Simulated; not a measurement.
This script for vertical spin-state energies of C2H6PSi2, SMILES C#C[SiH2][P][SiH3] with the DFT code, driven from Python holds a mistake.

`spin_c2h6psi2.py`:
```python
import dft as az

geometry_ang = [
    ("C", [-3.5717, 0.0218, 0.6631]),
    ("C", [-2.4534, 0.1715, 0.2397]),
    ("Si", [-0.7684, 0.3965, -0.3971]),
    ("P", [0.6209, -0.7001, 0.844]),
    ("Si", [2.6216, -0.4226, 0.0734]),
    ("H", [-4.5537, -0.1098, 1.0349]),
    ("H", [-0.4207, 1.8249, -0.3749]),
    ("H", [-0.6927, -0.1063, -1.7767]),
    ("H", [3.5772, -1.164, 0.9095]),
    ("H", [2.9563, 1.0091, 0.0924]),
    ("H", [2.6845, -0.9209, -1.3085]),
]
c2h6psi2 = az.Crystal.molecule()
for symbol, xyz in geometry_ang:
    c2h6psi2 = c2h6psi2.atom(symbol, xyz)

base = c2h6psi2.calculation()
base = base.basis(gaussian="cc-pVDZ")
base = base.functional("HF")
base = base.occupations("fermi_dirac", width=0.1)
found = {}
for unpaired in [1, 3, 5]:
    r = base.spin("collinear", total=unpaired).run(threads=1).report
    s = unpaired / 2
    found[unpaired] = r["free_energy_ev"]
    print(f"2S+1 = {unpaired + 1}: E = {found[unpaired]:.5f} eV, <S^2> = {abs(r['mean_field']['state']['spin_squared']):.3f} (pure state {s * (s + 1):.2f})")
lowest = min(found, key=found.get)
for unpaired, e in found.items():
    print(f"multiplicity {unpaired + 1}: {(e - found[lowest]):.3f} eV above the lowest")
```

```console
$ python spin_c2h6psi2.py
Traceback (most recent call last):
  File "spin_c2h6psi2.py", line 26, in <module>
    r = base.spin("collinear", total=unpaired).run(threads=1).report
        ~~~~~~~~~~~~~~~~~~~~~~~~~~~~~~~~~~~~~~~~~~^^^^^^^^^^^
  ...
dft.RefusalError: invalid value for `basis.gaussian`: such a run doesn't read scf.occupations; remove what it names
```
(Library frames cut from the traceback.)

Why does it end like this?

The fault: in this program a Gaussian-basis run takes no smearing. The correction:

The script, `spin_c2h6psi2.py`:
```python
import dft as az

geometry_ang = [
    ("C", [-3.5717, 0.0218, 0.6631]),
    ("C", [-2.4534, 0.1715, 0.2397]),
    ("Si", [-0.7684, 0.3965, -0.3971]),
    ("P", [0.6209, -0.7001, 0.844]),
    ("Si", [2.6216, -0.4226, 0.0734]),
    ("H", [-4.5537, -0.1098, 1.0349]),
    ("H", [-0.4207, 1.8249, -0.3749]),
    ("H", [-0.6927, -0.1063, -1.7767]),
    ("H", [3.5772, -1.164, 0.9095]),
    ("H", [2.9563, 1.0091, 0.0924]),
    ("H", [2.6845, -0.9209, -1.3085]),
]
c2h6psi2 = az.Crystal.molecule()
for symbol, xyz in geometry_ang:
    c2h6psi2 = c2h6psi2.atom(symbol, xyz)

base = c2h6psi2.calculation()
base = base.basis(gaussian="cc-pVDZ")
base = base.functional("HF")
found = {}
for unpaired in [1, 3, 5]:
    r = base.spin("collinear", total=unpaired).run(threads=1).report
    s = unpaired / 2
    found[unpaired] = r["free_energy_ev"]
    print(f"2S+1 = {unpaired + 1}: E = {found[unpaired]:.5f} eV, <S^2> = {abs(r['mean_field']['state']['spin_squared']):.3f} (pure state {s * (s + 1):.2f})")
lowest = min(found, key=found.get)
for unpaired, e in found.items():
    print(f"multiplicity {unpaired + 1}: {(e - found[lowest]):.3f} eV above the lowest")
```

After the fix:

Output of `python spin_c2h6psi2.py`:
```text
2S+1 = 2: E = -27150.49161 eV, <S^2> = 0.762 (pure state 0.75)
2S+1 = 4: E = -27146.06152 eV, <S^2> = 3.780 (pure state 3.75)
2S+1 = 6: E = -27142.02598 eV, <S^2> = 8.812 (pure state 8.75)
multiplicity 2: 0.000 eV above the lowest
multiplicity 4: 4.430 eV above the lowest
multiplicity 6: 8.466 eV above the lowest
```

Reading the output:
- Total energies depend on the basis set; only differences at equal settings carry meaning.
- The geometry is a force-field or estimated start, not a minimum of this method, and the basis set is short of its limit. All parts are taken at fixed geometry, without zero-point energy.
- The species is open-shell (spin multiplicity 2).
- Hartree-Fock leaves correlation out, so it favours high-spin states too much.
- It ran for 120 s on 1 thread of Arm Neoverse V1, with other jobs on the host, peak memory 0.41 GiB.
